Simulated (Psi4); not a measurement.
# PBE0/def2-SVP run of C3H7Br (1-bromopropane)

What is the vertical singlet–triplet gap of C3H7Br (1-bromopropane) at PBE0/def2-SVP? 

The calculation is run with Psi4 1.11.

2 further runs of the same task are left out: 2 set aside as unsound or not needed.

### 1 The system as given

The species is C3H7Br (11 atoms), meant as a singlet with charge 0. SMILES: `CCCBr`. Geometry: relaxed at PBE0-D4/def2-TZVP. This is one conformer, not always the lowest.

Bond lengths: C1–C2 1.517 Å, C2–C3 1.510 Å, C3–Br4 1.953 Å, C1–H5 1.092 Å, C1–H6 1.092 Å, C1–H7 1.093 Å, C2–H8 1.094 Å, C2–H9 1.098 Å, C3–H10 1.089 Å, C3–H11 1.088 Å. Some angles: C1–C2–C3 114.2°, C2–C3–Br4 112.5°, C1–C2–H8 110.4°, C1–C2–H9 109.7°, C3–C2–H8 109.3°, C3–C2–H9 106.4°, C2–C1–H5 111.0°, C2–C1–H6 110.9°, C2–C1–H7 111.1°, C2–C3–H10 112.1°.

### 2 Energy and gradient at PBE0/def2-SVP

File c3h7br.xyz:

```xyz
11
C3H7Br
C     -0.555400     1.176300     0.174600
C     -0.232700    -0.258200     0.548300
C      0.751200    -0.933400    -0.376500
Br     0.042600    -1.165200    -2.181600
H     -1.020500     1.228900    -0.811600
H     -1.242800     1.621500     0.896400
H      0.349400     1.789900     0.151000
H     -1.148000    -0.854800     0.598800
H      0.212600    -0.288200     1.551000
H      1.664500    -0.352300    -0.499500
H      1.004600    -1.937400    -0.042700
```

File run_ase.py:

```python
import numpy as np
from ase.calculators.psi4 import Psi4
from ase.io import read

a = read('c3h7br.xyz')
calc = Psi4(atoms=a, method='pbe0', basis='def2-SVP', memory='1600MB', num_threads=1, charge=0, multiplicity=1, label='psi4-calc', reference='rks')
calc.psi4.set_options({'puream': True, 'e_convergence': 1e-09, 'd_convergence': 1e-08, 'scf_type': 'pk', 'dft_radial_points': 99, 'dft_spherical_points': 590})
a.calc = calc

forces = a.get_forces()
print(f'energy: {a.get_potential_energy():.6f} eV')
print('forces / eV A^-1')
print(np.round(forces, 5))
```

Run with:

```bash
$ python run_ase.py
```

psi4-calc.dat:

```text
[...]
  Running in c1 symmetry.
[...]
  Nuclear repulsion =  245.542620113147109
[...]
  Multiplicity = 1
[...]
  Nalpha       = 30
  Nbeta        = 30
[...]
    Number of basis functions: 109
[...]
   @RKS iter   1: -2691.35048474991163   -1.36498e+00   1.33387e-02 DIIS/ADIIS
[...]
   @RKS iter  11: -2691.85170595745558   -2.31921e-11   8.97863e-09 DIIS
[...]
  @RKS Final Energy: -2691.85170595745558
   => Energetics <=
    Nuclear Repulsion Energy =            245.5426201131471089
    One-Electron Energy =               -4229.1162113357368071
    Two-Electron Energy =                1374.6062972896872907
    DFT Exchange-Correlation Energy =     -82.8844120245531570
    Empirical Dispersion Energy =           0.0000000000000000
    VV10 Nonlocal Energy =                  0.0000000000000000
    Total Energy =                      -2691.8517059574551240
[...]
 Multipole Moments:
 ------------------------------------------------------------------------------------
     Multipole            Electronic (a.u.)      Nuclear  (a.u.)        Total (a.u.)
 ------------------------------------------------------------------------------------
 L = 1.  Multiply by 2.5417464519 to convert [e a0] to [Debye]
 Dipole X            :          0.6888172           -0.4860635            0.2027537
 Dipole Y            :         -9.4172170            9.5610538            0.1438367
 Dipole Z            :        -16.8170707           17.5720119            0.7549412
 Magnitude           :                                                    0.7948172
[...]
  -Total Gradient:
     Atom            X                  Y                   Z
    ------   -----------------  -----------------  -----------------
       1       -0.000629448074     0.004138806081    -0.002052715846
       2       -0.002461805417    -0.003689660192     0.003420221852
       3        0.006200444309    -0.000823417879     0.003167793725
       4       -0.000032052901     0.000350263044     0.001018087886
       5        0.002473111273    -0.000361235619     0.005298288044
       6        0.003594467657    -0.002601727676    -0.003592212292
       7       -0.004441900972    -0.003401580250     0.000123585203
       8        0.004676637882     0.003329132905    -0.000544967125
       9       -0.001841948238     0.000372846536    -0.004862650795
      10       -0.005586871666    -0.003004084624     0.000234060411
      11       -0.001951613646     0.005692911623    -0.002200401307
[...]
```

Standard output:

```text
energy: -73249.015891 eV
forces / eV A^-1
[[ 0.03237 -0.21283  0.10555]
 [ 0.12659  0.18973 -0.17587]
 [-0.31884  0.04234 -0.16289]
 [ 0.00165 -0.01801 -0.05235]
 [-0.12717  0.01858 -0.27245]
 [-0.18483  0.13379  0.18472]
 [ 0.22841  0.17492 -0.00636]
 [-0.24048 -0.17119  0.02802]
 [ 0.09472 -0.01917  0.25005]
 [ 0.28729  0.15448 -0.01204]
 [ 0.10036 -0.29274  0.11315]]
```

It took 26 s on 1 thread of Intel Xeon 6975P-C (Granite Rapids), shared host; peak memory 0.65 GiB.

### 3 The triplet: the energy at UPBE0/def2-SVP

File input.inp:

```
memory 1600 MB

molecule {
  0 3
  C     -1.04955389     2.22288484     0.32994618
  C     -0.43973927    -0.48792729     1.03613683
  C      1.41956226    -1.76387036    -0.71148189
  Br     0.08050233    -2.20190888    -4.12262651
  H     -1.92846551     2.32228443    -1.53370172
  H     -2.34855163     3.06419091     1.69395050
  H      0.66027031     3.38242079     0.28534864
  H     -2.16940559    -1.61533789     1.13156800
  H      0.40175577    -0.54461907     2.93096522
  H      3.14544913    -0.66575051    -0.94391820
  H      1.89841886    -3.66115539    -0.08069131
  units au
  symmetry c1
  no_reorient
  no_com
}

set globals {
  basis                def2-SVP
  reference            uks
  puream               true
  e_convergence        1e-09
  d_convergence        1e-08
  scf_type             pk
  dft_radial_points    99
  dft_spherical_points 590
  maxiter              200
}

e = energy('pbe0')
print_variables()
```

Run with:

```bash
$ psi4 -n 1 input.inp input.out
```

input.out:

```text
[...]
  Running in c1 symmetry.
[...]
  Nuclear repulsion =  245.542620496683469
[...]
  Multiplicity = 3
[...]
  Nalpha       = 31
  Nbeta        = 29
[...]
    Number of basis functions: 109
[...]
   @UKS iter   1: -2691.07106199750069   -1.08556e+00   1.35154e-02 DIIS/ADIIS
[...]
   @UKS iter  22: -2691.63588728962259   -3.18323e-12   4.54539e-09 DIIS
[...]
   @S^2 Observed:                2.004270526E+00
[...]
    Orbital Energies [Eh]
    ---------------------
    Alpha Occupied:
       1A   -483.229428     2A    -62.661424     3A    -56.453558
       4A    -56.448779     5A    -56.446655     6A    -10.224833
       7A    -10.220757     8A    -10.209031     9A     -8.809911
      10A     -6.628053    11A     -6.613683    12A     -6.607331
      13A     -2.712310    14A     -2.709356    15A     -2.704763
      16A     -2.694398    17A     -2.694201    18A     -0.866419
      19A     -0.784762    20A     -0.688274    21A     -0.592565
      22A     -0.478803    23A     -0.470450    24A     -0.430769
      25A     -0.410395    26A     -0.379463    27A     -0.364875
      28A     -0.345328    29A     -0.343452    30A     -0.319246
      31A     -0.076831
[...]
  @UKS Final Energy: -2691.63588728962259
   => Energetics <=
    Nuclear Repulsion Energy =            245.5426204966834689
    One-Electron Energy =               -4227.7612459058918830
    Two-Electron Energy =                1373.4861868894240615
    DFT Exchange-Correlation Energy =     -82.9034487698382350
    Empirical Dispersion Energy =           0.0000000000000000
    VV10 Nonlocal Energy =                  0.0000000000000000
    Total Energy =                      -2691.6358872896225876
[...]
 Multipole Moments:
 ------------------------------------------------------------------------------------
     Multipole            Electronic (a.u.)      Nuclear  (a.u.)        Total (a.u.)
 ------------------------------------------------------------------------------------
 L = 1.  Multiply by 2.5417464519 to convert [e a0] to [Debye]
 Dipole X            :         -2.0247811            2.0586675            0.0338864
 Dipole Y            :         74.9701748          -74.9582544            0.0119204
 Dipole Z            :        136.9758044         -136.8808000            0.0950044
 Magnitude           :                                                    0.1015688
[...]
```

Wall time 50 s (1 thread of Intel Xeon 6975P-C (Granite Rapids), shared host); peak memory 0.61 GiB.

### 4 Outcome

Level: PBE0/def2-SVP.

| quantity | value |
| --- | --- |
| singlet: total energy | -2691.85171 Eh |
| singlet: dipole moment | 2.02 D |
| singlet: HOMO energy | -7.65 eV |
| singlet: LUMO energy | 0.49 eV |
| singlet: HOMO–LUMO gap | 8.13 eV |
| singlet: largest force on an atom | 0.361 eV/Å |
| triplet: total energy | -2691.63589 Eh |
| triplet: dipole moment | 0.26 D |
| triplet: HOMO energy (highest over α and β) | -2.09 eV |
| triplet: ⟨S²⟩ | 2.004 |
| vertical energy of the triplet above the singlet | 5.873 eV |

In words: At this shape the triplet lies 5.87 eV (567 kJ/mol) above the singlet. The largest force (singlet) is 0.36 eV/Å: the shape isn't a stationary point for this species at this level.
